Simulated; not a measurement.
# Nb2S2N: the cost of one run

Program: an electronic-structure code. Level of theory: DFT PBE+D3(BJ), scalar-relativistic, plane waves, PAW. These are calculated values, not measurements.

18 further runs of the same task are left out: 18 set aside as unsound or not needed.

## (1) The starting structure

Symmetry: P-3m1, No. 164, trigonal system. The conventional cell has a = 3.131 Å, b = 3.131 Å, c = 36.112 Å, α = 90.00°, β = 90.00°, γ = 120.00°. Nb (site symmetry 3m) is surrounded by 3 N at 2.23 Å and 3 S at 2.45 Å. Around N (site symmetry -3m) lie 6 Nb at 2.23 Å. S (site symmetry 3m) is surrounded by 3 Nb at 2.45 Å.

As a file:

```
CELL_PARAMETERS angstrom
3.13075 0.00000 0.00000
-1.56537 2.71131 0.00000
0.00000 0.00000 36.11224
ATOMIC_POSITIONS crystal
Nb 0.33333 0.66667 0.50702
Nb 0.66667 0.33333 0.43449
N 0.00000 0.00000 0.47075
S 0.00000 0.00000 0.55289
S 0.00000 0.00000 0.38862
```

This sheet was relaxed beforehand with the same method; its gap on the mesh is none (metal).

## (2) Setting up the map

Atoms count from 1 in the order of the input.

The lattice constant and the thickness of a sheet are varied, nothing relaxed.

- lattice constant a of the sheet (both vectors scaled alike): 7 values from 3.006 to 3.256 Å
- thickness: height of S4 above S5, all heights scaled alike: 7 values from 5.624 to 6.241 Å

Nothing else is relaxed. Points are written as (first, second).

## (3) The run at (3.006 Å, 5.624 Å)

The sheet is isolated along c: the input cuts the Coulomb interaction between periodic copies.

Input file input.yaml:

```yaml
crystal:
  lattice:
    - [3.006, 0.0, 0.0]
    - [-1.503, 2.6032723638, 0.0]
    - [0.0, 0.0, 36.1122373112]
  atoms:
    - { symbol: Nb, position: [0.3333333333, 0.6666666667, 0.5051325872] }
    - { symbol: Nb, position: [0.6666666667, 0.3333333333, 0.4363765114] }
    - { symbol: "N", position: [0.0, 0.0, 0.4707545493] }
    - { symbol: S, position: [0.0, 0.0, 0.54862289] }
    - { symbol: S, position: [0.0, 0.0, 0.3928862086] }
  periodic: [true, true, false]
basis:
  ecutwfc: 420
kpoints:
  mp_grid: { grid: [15, 15, 1] }
hamiltonian:
  xc: pbe
  dispersion: d3bj
scf:
  occupations: { method: gaussian, width: 0.1 }
output:
  forces: true
  stress: true
  eigenvalues: true
```

Command:

```sh
$ dft run input.yaml --threads 1 --pin off --max-ram 3072MiB --backend cpu --events-out ev --progress --plain --runs-dir out
```

**Question.** How long does this run take on 1 thread of Intel Xeon Platinum 8375C at 2.90GHz (Ice Lake), shared host, and how much memory does it need?

About 15 s, with a peak of 0.6 GiB.
